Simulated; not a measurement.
**C4H10S (2-methyl-2-propanethiol): r2SCAN0/6-31G(d) (spherical functions)**

What is the electronic atomisation energy of C4H10S (2-methyl-2-propanethiol) at r2SCAN0/6-31G* (spherical functions)? 

Program for the calculation: unnamed code.

54 further runs of the same task are left out: 54 set aside as unsound or not needed. Runs told in other sessions of the task aren't counted.

## (1) The molecule

The species is C4H10S (15 atoms), meant as a singlet with charge 0. As SMILES, `CC(C)(C)S`. The coordinates come from a PBE0-D4/def2-TZVP relaxation. This is one conformer, not always the lowest.

Bond lengths: C1–C2 1.521 Å, C2–C3 1.524 Å, C2–C4 1.521 Å, C2–S5 1.836 Å, C1–H6 1.091 Å, C1–H7 1.093 Å, C1–H8 1.095 Å, C3–H9 1.092 Å, C3–H10 1.092 Å, C3–H11 1.093 Å, C4–H12 1.095 Å, C4–H13 1.091 Å, C4–H14 1.093 Å, S5–H15 1.343 Å. Some angles: C1–C2–C3 110.4°, C1–C2–C4 110.7°, C1–C2–S5 110.1°, C3–C2–C4 110.4°, C3–C2–S5 105.1°, C4–C2–S5 110.1°, C2–C1–H6 111.0°, C2–C1–H7 111.2°, C2–C1–H8 110.0°, C2–C3–H9 111.2°.

## (2) A single-point energy at r2SCAN0/6-31G(d) (spherical functions)

run.yaml

```yaml
crystal:
  periodic: [false, false, false]
  atoms:
    - {symbol: C, position_ang: [-1.294560, 0.271770, 0.558460]}
    - {symbol: C, position_ang: [0.117550, 0.180400, -0.000410]}
    - {symbol: C, position_ang: [1.065180, -0.394480, 1.045110]}
    - {symbol: C, position_ang: [0.142770, -0.669650, -1.261950]}
    - {symbol: S, position_ang: [0.763880, 1.861190, -0.359340]}
    - {symbol: H, position_ang: [-1.320920, 0.889740, 1.457310]}
    - {symbol: H, position_ang: [-1.980960, 0.705210, -0.172720]}
    - {symbol: H, position_ang: [-1.662210, -0.728010, 0.812930]}
    - {symbol: H, position_ang: [1.069950, 0.214040, 1.952100]}
    - {symbol: H, position_ang: [2.086870, -0.453240, 0.663460]}
    - {symbol: H, position_ang: [0.743520, -1.404280, 1.314200]}
    - {symbol: H, position_ang: [-0.201170, -1.684750, -1.036700]}
    - {symbol: H, position_ang: [1.151250, -0.729060, -1.674200]}
    - {symbol: H, position_ang: [-0.514930, -0.255640, -2.029860]}
    - {symbol: H, position_ang: [-0.166220, 2.196760, -1.268390]}
basis:
  gaussian: {orbitals: 6-31G_st_-spherical.json}
hamiltonian: {xc: {name: r2SCAN0}}
accuracy: high
output: {orbitals: {seedname: orbitals}}
```

The basis set 6-31G* is read from a file made from the Basis Set Exchange's data (not shown).

The run is started by

```
dft run run.yaml --threads 1 --pin off --max-ram 3480MiB --events-out events.jsonl --progress --plain --runs-dir runs
```

Log:

```text
Warning: RAYON_NUM_THREADS=1 ignored (pool sized by the plan → 1); use --threads N
Functional definition: r2SCAN0
  name "r2SCAN0"
  parameter a = 0.25
  parameter k0 = 0.174
  parameter k1 = 0.065
  parameter a1 = 4.9479
  exchange = (1 - a)*r2scan_x(k0 = k0, k1 = k1, a1 = a1) + a*exact_x
  correlation = r2scan_c
2404 factors; integrals over basis functions are off by at most 3.7e-9 eV
mean field evaluation 1: about -15136.4466 eV, gradient 4.8e1 eV
mean field evaluation 2: about -15136.0065 eV, gradient 4.9e1 eV
mean field evaluation 4: about -15141.9931 eV, gradient 1.3e0 eV
mean field evaluation 8: about -15142.3905 eV, gradient 1.5e-1 eV
mean field evaluation 16: about -15142.3906 eV, gradient 1.0e-5 eV
mean field -15142.39055407 eV, -556.4725889809 hartree, gradient 1.9e-8 eV, S^2 0.000000; 0 other end points of the search recorded, 0 dependent functions left out
reference -15142.39055454 eV, -556.4725889984 hartree; 25, 25 occupied and 69, 69 virtual orbitals, 2404 factors
Total energy: -15142.39055454 eV, -556.4725889984 hartree
```

Wall time 24 s (1 thread of Arm Neoverse V1, shared host); peak memory 0.45 GiB.

## (3) The C atom, same level

molecule.yaml

```yaml
basis:
  gaussian: {orbitals: 6-31G_st_-spherical.json}
crystal:
  periodic: [false, false, false]
  atoms:
    - {symbol: C, position_ang: [0.000000, 0.000000, 0.000000]}
accuracy: high
magnetization: {spin_polarized: true, initial_magnetization: 2}
hamiltonian: {xc: {name: r2SCAN0}}
```

The basis set 6-31G* is read from a file made from the Basis Set Exchange's data (not shown).

Run the same way, it converges to -37.82117 Eh (log not shown).

## (4) The H atom

run.yaml

```yaml
crystal:
  periodic: [false, false, false]
  atoms:
    - {symbol: H, position_ang: [0.000000, 0.000000, 0.000000]}
basis:
  gaussian:
    orbitals: "6-31G*"
total_charge: 0
magnetization:
  spin_polarized: true
  initial_magnetization: 1
hamiltonian:
  xc: {name: r2SCAN0}
accuracy: high
```

Run the same way, it converges to -0.49823 Eh (log not shown).

## (5) The S atom

job.yaml

```yaml
crystal:
  periodic: [false, false, false]
  atoms:
    - {symbol: S, position_ang: [0.000000, 0.000000, 0.000000]}
basis:
  gaussian:
    orbitals: 6-31G_st_-spherical.json
accuracy: high
hamiltonian:
  xc: {name: r2SCAN0}
magnetization:
  spin_polarized: true
  initial_magnetization: 2
```

The basis set 6-31G* is read from a file made from the Basis Set Exchange's data (not shown).

The run is started by

```
dft run job.yaml --threads 1 --pin off --max-ram 3480MiB --events-out events.jsonl --progress --plain --runs-dir runs
```

Log:

```text
Warning: RAYON_NUM_THREADS=1 ignored (pool sized by the plan → 1); use --threads N
Functional definition: r2SCAN0
  name "r2SCAN0"
  parameter a = 0.25
  parameter k0 = 0.174
  parameter k1 = 0.065
  parameter a1 = 4.9479
  exchange = (1 - a)*r2scan_x(k0 = k0, k1 = k1, a1 = a1) + a*exact_x
  correlation = r2scan_c
140 factors; integrals over basis functions are off by at most 2.9e-9 eV
mean field evaluation 1: about -10831.5691 eV, gradient 3.1e0 eV
mean field evaluation 2: about -10831.6384 eV, gradient 7.6e-1 eV
mean field evaluation 4: about -10831.6404 eV, gradient 2.9e-1 eV
mean field evaluation 8: about -10831.6412 eV, gradient 4.8e-4 eV
mean field evaluation 16: about -10831.6412 eV, gradient 6.3e-8 eV
mean field -10831.64118427 eV, -398.0554715720 hartree, gradient 6.3e-8 eV, S^2 2.003738; 0 other end points of the search recorded, 0 dependent functions left out
reference -10831.64118507 eV, -398.0554716012 hartree; 9, 7 occupied and 9, 11 virtual orbitals, 140 factors
Total energy: -10831.64118507 eV, -398.0554716012 hartree
```

Run time: 1.7 s. Hardware: 1 thread of Arm Neoverse V1, shared host; peak memory 0.12 GiB.

## (6) What came out

Level: r2SCAN0/6-31G* (spherical functions).

| quantity | value |
| --- | --- |
| molecule: total energy | -556.47259 Eh |
| molecule: HOMO energy | -6.76 eV |
| molecule: LUMO energy | 1.11 eV |
| molecule: HOMO–LUMO gap | 7.87 eV |
| C atom: total energy | -37.82117 Eh |
| C atom: ⟨S²⟩ | 2.004 |
| H atom: total energy | -0.49823 Eh |
| H atom: ⟨S²⟩ | 0.750 |
| S atom: total energy | -398.05547 Eh |
| S atom: ⟨S²⟩ | 2.004 |
| electronic atomisation energy | 58.509 eV |

What this shows: Taking the molecule apart into free atoms costs 58.51 eV (1349 kcal/mol), before zero-point energy and without spin-orbit coupling.
